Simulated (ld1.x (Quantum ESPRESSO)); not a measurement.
# Pseudopotential generation for oxygen: PAW, PBE

Do these settings give a usable potential? It is generated, then checked for transferability, scattering, ghosts and hardness.

The numbers are computed with ld1.x (Quantum ESPRESSO) 7.5 (PBE, scalar-relativistic, spin-unpolarised reference atom).

### 1 The design

Typed settings, in words:

```json
{
  "element": "oxygen (O, Z = 8)",
  "type": "PAW",
  "frozen core": "[He]",
  "valence charge": "6",
  "reference configuration": "2s2 2p4",
  "partial waves": "2s (bound): rcut 0.60, rcutus 0.70 bohr; 2s channel at -0.9 Ry: rcut 0.60, rcutus 0.70 bohr; 2p (bound): rcut 1.80, rcutus 2.00 bohr; 2p channel at -0.35 Ry: rcut 1.80, rcutus 2.00 bohr; 3d channel at 0.3 Ry: rcut 1.65, rcutus 1.90 bohr; 3d channel at 3.05 Ry: rcut 1.65, rcutus 1.90 bohr",
  "local potential": "all-electron potential smoothed inside 2.22 bohr (lloc = -1)",
  "core correction": "a·sin(br)/r model core, default radius (core density twice the valence density)",
  "augmentation charge": "BESSEL, radius 0.55 bohr"
}
```

The nodes and maxima of the atom's own shells, from an earlier all-electron run, set the scale for the radii.

All-electron outer shells of the reference configuration (PBE, scalar-relativistic, ld1.x):

| shell | level (eV) | outermost node (bohr) | outermost maximum (bohr) |
| --- | --- | --- | --- |
| 1s | -514.70 | – | 0.13 |
| 2s | -23.96 | 0.28 | 0.87 |
| 2p | -9.03 | – | 0.82 |

### 2 The generation run

Input file O.in:

```
 &input
   title='O', zed=8., rel=1, dft='PBE', iswitch=3,
   config='[He] 2s2 2p4 3d-2',
   nld=3, rlderiv=2.40, eminld=-4.0, emaxld=5.0, deld=0.02
 /
 &inputp
   pseudotype=3, lpaw=.true., tm=.true., lloc=-1, rcloc=2.22,
   nlcc=.true.,
   which_augfun='BESSEL', rmatch_augfun=0.55,
   file_pseudopw='O.UPF', file_wfcaegen='ae.wfc', file_wfcncgen='nc.wfc', file_beta='beta', file_chi='chi', file_wfcusgen='us.wfc'
 /
6
2S  1  0   2.00   0.00  0.60  0.70  0.0
2S  1  0   0.00  -0.90  0.60  0.70  0.0
2P  2  1   4.00   0.00  1.80  2.00  0.0
2P  2  1   0.00  -0.35  1.80  2.00  0.0
3D  3  2  -2.00   0.30  1.65  1.90  0.0
3D  3  2  -2.00   3.05  1.65  1.90  0.0
 &test
   configts(1)='2s2 2p4'
 /
```

On the command line:

```console
ld1.x < O.in > O.out
```

What the program wrote to O.out (without the banner and most projector matrices):

```text
     Program LD1 v.7.5
     --------------------------- All-electron run ----------------------------

     O
     scalar relativistic calculation

     atomic number is  8.00
     dft =PBE   lsd =0 sic =0 latt =0  beta=0.20 tr2=1.0E-14
     Exchange-correlation= PBE
                           (   1   4   3   4   0   0   0)
     mesh =1095 r(mesh) =  99.04343 a.u. xmin = -7.00 dx = 0.01250
     1 Ry =  13.60569312 eV, c = 137.03599908

     n l     nl                  e(Ry)          e(Ha)          e(eV)
     1 0     1S 1( 2.00)       -37.8295       -18.9148      -514.6969
     2 0     2S 1( 2.00)        -1.7611        -0.8806       -23.9616
     2 1     2P 1( 4.00)        -0.6637        -0.3319        -9.0308

     final scf error:  9.7E-15 reached in  23 iterations

     Etot =    -150.004152 Ry,     -75.002076 Ha,   -2040.910458 eV

     Ekin =     149.791567 Ry,      74.895784 Ha,    2038.018097 eV
     Encl =    -356.113718 Ry,    -178.056859 Ha,   -4845.173959 eV
     Eh   =      72.868749 Ry,      36.434374 Ha,     991.429835 eV
     Exc  =     -16.550750 Ry,      -8.275375 Ha,    -225.184431 eV

     normalization and overlap integrals

     s(1S/1S) =  1.000000  <r> =   0.1995  <r2> =    0.0538  r(max) =   0.1298
     s(2S/2S) =  1.000000  <r> =   1.1394  <r2> =    1.5805  r(max) =   0.8677
     s(2P/2P) =  1.000000  <r> =   1.2657  <r2> =    2.1375  r(max) =   0.8151

     ------------------------ End of All-electron run ------------------------

     --------------------- Generating PAW atomic setup --------------------

      Generating local potential from pseudized AE potential:
      Matching radius rcloc =   2.2200

      Local pseudo, rcloc= 2.216 Estimated cut-off energy=     5.03 Ry

      Computing core charge for nlcc:

       r > 0.34 : true rho core
       r < 0.34 : rho core = a sin(br)/r    a=  12.52  b=   7.54

      Integrated core pseudo-charge :   0.83
      Wfc-us  2S rcutus= 0.702  Estimated cut-off energy=    85.70 Ry
      Wfc-us  2S rcutus= 0.702  Estimated cut-off energy=    86.85 Ry
      Wfc-us  2P rcutus= 2.005  Estimated cut-off energy=    20.07 Ry
      Wfc-us  2P rcutus= 2.005  Estimated cut-off energy=    24.13 Ry
      Wfc-us  3D rcutus= 1.907  Estimated cut-off energy=    28.03 Ry
      Wfc-us  3D rcutus= 1.907  Estimated cut-off energy=    31.77 Ry

     Required augmentation: BESSEL   radius:    0.550000
     Suggested rho cutoff for augmentation: 324.37 Ry

     Estimated PAW energy =  -41.157239 Ryd

     The PAW screened D coefficients
    -1.32096    -1.39897     0.00000     0.00000     0.00000     0.00000
    -1.39897    -1.49269     0.00000     0.00000     0.00000     0.00000
     0.00000     0.00000    -1.18766    -0.65237     0.00000     0.00000
     0.00000     0.00000    -0.65237    -0.35792     0.00000     0.00000
     0.00000     0.00000     0.00000     0.00000    -0.06070    -0.08498
     0.00000     0.00000     0.00000     0.00000    -0.08498    -0.09792

     The PAW descreened D coefficients (US)
    -0.73325    -0.73740     0.00000     0.00000     0.00000     0.00000
    -0.73740    -0.74800     0.00000     0.00000     0.00000     0.00000
     0.00000     0.00000     1.94246     1.16817     0.00000     0.00000
     0.00000     0.00000     1.16817     0.70228     0.00000     0.00000
     0.00000     0.00000     0.00000     0.00000    -0.06224    -0.05315
     0.00000     0.00000     0.00000     0.00000    -0.05315    -0.00498

     ------------------- End of pseudopotential generation -------------------

     [... the all-electron block is printed once more ...]


     Computing logarithmic derivative in   2.40326
     Computing logarithmic derivative in   2.40326
     Computing the partial wave expansion
     R is outside the sphere for l=    0 j= 0.00
     R is outside the sphere for l=    0 j= 0.00
     R is outside the sphere for l=    1 j= 0.00
     R is outside the sphere for l=    1 j= 0.00
     R is outside the sphere for l=    2 j= 0.00
     R is outside the sphere for l=    2 j= 0.00

     ---------------------- Testing the pseudopotential ----------------------

     O
     scalar relativistic calculation

     atomic number is  8.00   valence charge is  6.00
     dft = SLA  PW   PBX  PBC   lsd =0 sic =0 latt =0  beta=0.20 tr2=1.0E-14
     mesh =1095 r(mesh) =  99.04343 xmin = -7.00 dx = 0.01250

     n l     nl             e AE (Ry)        e PS (Ry)    De AE-PS (Ry)
     1 0     2S   1( 2.00)       -1.76114       -1.76114       -0.00000
     2 1     2P   1( 4.00)       -0.66375       -0.66375       -0.00000

     eps = 2.1E-15  iter =  4

     Etot =    -150.004152 Ry,     -75.002076 Ha,   -2040.910458 eV
     Etotps =   -41.157239 Ry,     -20.578619 Ha,    -559.972757 eV

     Ekin =      33.197339 Ry,      16.598670 Ha,     451.672808 eV
     Encl =     -85.159663 Ry,     -42.579832 Ha,   -1158.656243 eV
     Ehrt =      27.355836 Ry,      13.677918 Ha,     372.195114 eV
     Ecxc =     -16.550751 Ry,      -8.275375 Ha,    -225.184437 eV
     (Ecc =      -2.004815 Ry,      -1.002407 Ha,     -27.276892 eV)

     ---------------------- End of pseudopotential test ----------------------
```

It took 1.4 s on 1 thread of Neoverse-V1, shared host. (Generation and the later configuration tests together.)

Partial waves on a coarse radial grid (AE all-electron, PS pseudo):

| r (bohr) | 2p AE | 2p PS |
| --- | --- | --- |
| 0.100 | 0.1033 | 0.0111 |
| 0.200 | 0.2905 | 0.0436 |
| 0.300 | 0.4715 | 0.0950 |
| 0.400 | 0.6173 | 0.1616 |
| 0.500 | 0.7237 | 0.2387 |
| 0.600 | 0.7936 | 0.3209 |
| 0.700 | 0.8321 | 0.4025 |
| 0.800 | 0.8457 | 0.4785 |
| 0.900 | 0.8408 | 0.5443 |
| 1.000 | 0.8225 | 0.5966 |
| 1.100 | 0.7950 | 0.6332 |
| 1.200 | 0.7614 | 0.6535 |
| 1.300 | 0.7243 | 0.6581 |
| 1.400 | 0.6852 | 0.6488 |
| 1.500 | 0.6456 | 0.6282 |
| 1.600 | 0.6062 | 0.5995 |
| 1.700 | 0.5676 | 0.5659 |
| 1.800 | 0.5304 | 0.5302 |
| 1.900 | 0.4947 | 0.4947 |
| 2.000 | 0.4608 | 0.4608 |
| 2.100 | 0.4286 | 0.4286 |
| 2.200 | 0.3984 | 0.3984 |
| 2.300 | 0.3700 | 0.3700 |
| 2.400 | 0.3434 | 0.3434 |
| 2.500 | 0.3185 | 0.3185 |
| 2.600 | 0.2953 | 0.2953 |

### 3 Testing the new file in other configurations

Input file O.test.in:

```
 &input
   title='O', zed=8., rel=1, dft='PBE', iswitch=2,
   config='[He] 2s2 2p4 3d-2'
 /
 &test
   file_pseudo='O.UPF', nconf=8,
   configts(1)='2s2 2p4',
   configts(2)='2s2 2p3',
   configts(3)='2s2 2p2',
   configts(4)='2s2 2p1',
   configts(5)='2s2 2p0',
   configts(6)='2s2 2p4.3',
   configts(7)='2s0 2p6',
   configts(8)='2s2 2p3.5'
 /
```

On the command line:

```console
ld1.x < O.test.in > O.test.out
```

O.test.out, the pseudopotential blocks, each with the warnings that came before it:

```text
     ---------------------- Testing the pseudopotential ----------------------

     O
     scalar relativistic calculation

     atomic number is  8.00   valence charge is  6.00
     dft =SLA  PW   PBX  PBC   lsd =0 sic =0 latt =0  beta=0.20 tr2=1.0E-14
     mesh =1095 r(mesh) =  99.04343 xmin = -7.00 dx = 0.01250

     n l     nl             e AE (Ry)        e PS (Ry)    De AE-PS (Ry)
     1 0     2S   1( 2.00)       -1.76114       -1.76114       -0.00000
     2 1     2P   1( 4.00)       -0.66375       -0.66375       -0.00000

     eps = 2.1E-15  iter =  4

     Etot =    -150.004152 Ry,     -75.002076 Ha,   -2040.910457 eV
     Etotps =   -41.157239 Ry,     -20.578619 Ha,    -559.972757 eV

     Ekin =      33.197339 Ry,      16.598670 Ha,     451.672808 eV
     Encl =     -85.159663 Ry,     -42.579832 Ha,   -1158.656243 eV
     Ehrt =      27.355836 Ry,      13.677918 Ha,     372.195114 eV
     Ecxc =     -16.550751 Ry,      -8.275375 Ha,    -225.184437 eV
     (Ecc =      -2.004815 Ry,      -1.002407 Ha,     -27.276892 eV)

     ---------------------- End of pseudopotential test ----------------------

     Warning: n=2, l=1 expected 0 nodes, found 1
     ---------------------- Testing the pseudopotential ----------------------

     O
     [...]
     n l     nl             e AE (Ry)        e PS (Ry)    De AE-PS (Ry)
     1 0     2S   1( 2.00)       -2.91523       -2.93381        0.01858  !
     2 1     2P   1( 3.00)       -1.79705       -1.76383       -0.03322  !

     eps = 6.5E-15  iter = 12

     Etot =    -148.796508 Ry,     -74.398254 Ha,   -2024.479622 eV
     Etotps =   -39.962014 Ry,     -19.981007 Ha,    -543.710903 eV
     dEtot_ae =       1.207644 Ry
     dEtot_ps =       1.195224 Ry,   Delta E=       0.012420 Ry

     [...]
     ---------------------- End of pseudopotential test ----------------------

     Warning: n=1, l=0 expected 0 nodes, found 1
     ---------------------- Testing the pseudopotential ----------------------

     O
     [...]
     n l     nl             e AE (Ry)        e PS (Ry)    De AE-PS (Ry)
     1 0     2S   1( 2.00)       -4.28836       -4.33700        0.04864  !
     2 1     2P   1( 2.00)       -3.17823       -3.04329       -0.13494  !

     eps = 4.2E-15  iter = 15

     Etot =    -146.327963 Ry,     -73.163981 Ha,   -1990.893355 eV
     Etotps =   -37.570079 Ry,     -18.785040 Ha,    -511.166966 eV
     dEtot_ae =       3.676189 Ry
     dEtot_ps =       3.587160 Ry,   Delta E=       0.089030 Ry

     [...]
     ---------------------- End of pseudopotential test ----------------------

     ---------------------- Testing the pseudopotential ----------------------

     O
     [...]
     n l     nl             e AE (Ry)        e PS (Ry)    De AE-PS (Ry)
     1 0     2S   1( 2.00)       -5.84242       -5.95026        0.10785  !
     2 1     2P   1( 1.00)       -4.77428       -4.42830       -0.34599  !

     eps = 6.3E-15  iter = 14

     Etot =    -142.368669 Ry,     -71.184335 Ha,   -1937.024424 eV
     Etotps =   -33.840213 Ry,     -16.920107 Ha,    -460.419557 eV
     dEtot_ae =       7.635483 Ry
     dEtot_ps =       7.317025 Ry,   Delta E=       0.318457 Ry

     [...]
     ---------------------- End of pseudopotential test ----------------------

     ---------------------- Testing the pseudopotential ----------------------

     O
     [...]
     n l     nl             e AE (Ry)        e PS (Ry)    De AE-PS (Ry)
     1 0     2S   1( 2.00)       -7.55005       -7.77082        0.22077  !
     2 1     2P   1( 0.00)       -6.56027       -5.85454       -0.70573  !

     eps = 3.3E-15  iter = 10

     Etot =    -136.716273 Ry,     -68.358137 Ha,   -1860.119656 eV
     Etotps =   -28.699875 Ry,     -14.349938 Ha,    -390.481692 eV
     dEtot_ae =      13.287879 Ry
     dEtot_ps =      12.457364 Ry,   Delta E=       0.830515 Ry

     [...]
     ---------------------- End of pseudopotential test ----------------------

     ---------------------- Testing the pseudopotential ----------------------

     O
     [...]
     n l     nl             e AE (Ry)        e PS (Ry)    De AE-PS (Ry)
     1 0     2S   1( 2.00)       -1.46858       -1.46419       -0.00440
     2 1     2P   1( 4.30)       -0.38148       -0.38364        0.00216

     eps = 7.8E-15  iter = 13

     Etot =    -150.160161 Ry,     -75.080080 Ha,   -2043.033064 eV
     Etotps =   -41.313648 Ry,     -20.656824 Ha,    -562.100819 eV
     dEtot_ae =      -0.156009 Ry
     dEtot_ps =      -0.156410 Ry,   Delta E=       0.000401 Ry

     [...]
     ---------------------- End of pseudopotential test ----------------------

     ---------------------- Testing the pseudopotential ----------------------

     O
     [...]
     n l     nl             e AE (Ry)        e PS (Ry)    De AE-PS (Ry)
     1 0     2S   1( 0.00)       -1.82640       -1.88861        0.06221  !
     2 1     2P   1( 6.00)       -0.72363       -0.72488        0.00125

     eps = 7.1E-15  iter =  9

     Etot =    -147.803835 Ry,     -73.901918 Ha,   -2010.973626 eV
     Etotps =   -38.958216 Ry,     -19.479108 Ha,    -530.053536 eV
     dEtot_ae =       2.200316 Ry
     dEtot_ps =       2.199022 Ry,   Delta E=       0.001294 Ry

     [...]
     ---------------------- End of pseudopotential test ----------------------

     ---------------------- Testing the pseudopotential ----------------------

     O
     [...]
     n l     nl             e AE (Ry)        e PS (Ry)    De AE-PS (Ry)
     1 0     2S   1( 2.00)       -2.30727       -2.31571        0.00844  !
     2 1     2P   1( 3.50)       -1.19639       -1.18594       -0.01044  !

     eps = 9.9E-15  iter = 13

     Etot =    -149.542165 Ry,     -74.771082 Ha,   -2034.624804 eV
     Etotps =   -40.697409 Ry,     -20.348704 Ha,    -553.716454 eV
     dEtot_ae =       0.461987 Ry
     dEtot_ps =       0.459830 Ry,   Delta E=       0.002157 Ry

     [...]
     ---------------------- End of pseudopotential test ----------------------
```

Excitation and ionisation energies from 2s2 2p4, with the error of the potential. A star marks tests that logged a warning.

```csv
valence configuration,charge,ΔE all-electron (eV),error AE − PS (meV)
2s2 2p3 *,+1,16.431,+169
2s2 2p2 *,+2,50.017,+1211
2s2 2p1,+3,103.886,+4333
2s2 2p0,+4,180.791,+11300
2s2 2p4.3,-0.3,-2.123,+5.5
2s0 2p6,0,29.937,+18
2s2 2p3.5,+0.5,6.286,+29
```

### 4 Logarithmic derivatives

Taken from the files of the generation run. The phase is arctan(r·u′/u) with u = r·R, unwrapped, with energies in Ry. A pole is an energy at which the radial function vanishes at the test radius. The pseudo phase is shifted by a multiple of π to meet the all-electron one at the reference energy. Levels narrower than the energy grid can be missing from the poles. The last column is the largest difference on the grid between −1 and +1 Ry.

| channel | radius (bohr) | reference (Ry) | poles AE | poles PS | window around the reference with phases within 0.05 rad (Ry) | largest difference near zero (rad) |
| --- | --- | --- | --- | --- | --- | --- |
| s | 2.40 | -1.76 | -1.59, 4.73 | -1.59, 4.69 | the whole range | 0.001 |
| p | 2.40 | -0.66 | -0.41, 4.89 | -0.41 | the whole range | 0.001 |
| d | 2.40 | 0.30 | 3.84 | 3.84 | the whole range | 0.000 |

Phases (rad) along the scan:

| E (Ry) | s AE | s PS | d AE | d PS |
| --- | --- | --- | --- | --- |
| -4.00 | 1.341 | 1.341 | 1.381 | 1.381 |
| -3.52 | 1.319 | 1.319 | 1.370 | 1.370 |
| -3.04 | 1.286 | 1.286 | 1.359 | 1.359 |
| -2.56 | 1.220 | 1.220 | 1.344 | 1.344 |
| -2.08 | 0.931 | 0.931 | 1.327 | 1.327 |
| -1.60 | -1.560 | -1.559 | 1.305 | 1.305 |
| -1.12 | -1.771 | -1.771 | 1.277 | 1.277 |
| -0.64 | -1.859 | -1.859 | 1.238 | 1.238 |
| -0.16 | -1.950 | -1.950 | 1.181 | 1.181 |
| 0.32 | -2.083 | -2.083 | 1.089 | 1.089 |
| 0.80 | -2.337 | -2.338 | 0.913 | 0.913 |
| 1.28 | -2.926 | -2.928 | 0.498 | 0.498 |
| 1.76 | -3.784 | -3.787 | -0.408 | -0.408 |
| 2.24 | -4.241 | -4.244 | -1.069 | -1.069 |
| 2.72 | -4.442 | -4.444 | -1.334 | -1.334 |
| 3.20 | -4.550 | -4.552 | -1.465 | -1.465 |
| 3.68 | -4.618 | -4.620 | -1.548 | -1.548 |
| 4.16 | -4.667 | -4.670 | -1.612 | -1.612 |
| 4.64 | -4.706 | -4.709 | -1.670 | -1.670 |

### 5 Plane-wave convergence, by spherical Bessel functions

This step uses the generator's waves and projectors in a separate script. Basis: spherical Bessel functions vanishing at 20 bohr, q² up to the cutoff; potential fixed at the reference.

All-electron valence levels (Ry): 2s -1.7611, 2p -0.6637. The lowest levels of each channel (Ry) by cutoff; the last column sums, over occupied levels, occupation times the distance from the level at 400 Ry. A positive value at high cutoff is not a bound level.

| cutoff (Ry) | s #1 | p #1 | d #1 | f #1 | Σ f·Δε (mRy) |
| --- | --- | --- | --- | --- | --- |
| 8 | -1.6381 | -0.5205 | 0.0792 | 0.1206 | 819.5 |
| 15 | -1.6614 | -0.6599 | 0.0792 | 0.1206 | 215.5 |
| 21 | -1.6688 | -0.6636 | 0.0792 | 0.1206 | 185.8 |
| 35 | -1.7073 | -0.6638 | 0.0792 | 0.1206 | 107.9 |
| 45 | -1.7324 | -0.6638 | 0.0792 | 0.1206 | 57.8 |
| 60 | -1.7537 | -0.6638 | 0.0792 | 0.1206 | 15.2 |
| 70 | -1.7586 | -0.6638 | 0.0792 | 0.1206 | 5.3 |
| 80 | -1.7601 | -0.6638 | 0.0792 | 0.1206 | 2.2 |
| 90 | -1.7608 | -0.6638 | 0.0792 | 0.1206 | 0.9 |
| 110 | -1.7609 | -0.6638 | 0.0792 | 0.1206 | 0.8 |
| 400 | -1.7612 | -0.6638 | 0.0792 | 0.1206 | 0.0 |

The sum stays within 10 mRy from 70 Ry and within 1 mRy from 90 Ry. The sum leaves out empty levels, which can need more. Ghost test: no level below the all-electron spectrum of its channel (s, p, d, f tested).

### 6 Outcome

```
                                                quantity                    value
               cutoffs for 10 and 1 mRy, occupied levels          70 Ry and 90 Ry
                                            bound ghosts               none found
                            largest test error (AE − PS)  +11300 meV, for 2s2 2p0
largest phase difference near zero energy, channels read                0.001 rad
         lowest eigenvalue of the overlap (Bessel basis)                0.751 (s)
```

What this shows: The worst unpolarised test, 2s2 2p0, is off by 11300 meV on 180.8 eV; by total energies transferability rates as poor. That test lies far up in energy; among those under 40 eV, nearer to bonding, the largest error is 169 meV. The potential is of middling hardness: the looser tolerance needs 70 Ry. The slowest occupied level is 2s: taken alone it needs 90 Ry to come within 1 mRy, against 18 Ry for 2p. It is free of bound ghosts as far as tested. Near zero energy the phases of the channels with partial waves agree within 0.001 rad. These are tests on the free atom; a crystal test is still owed.
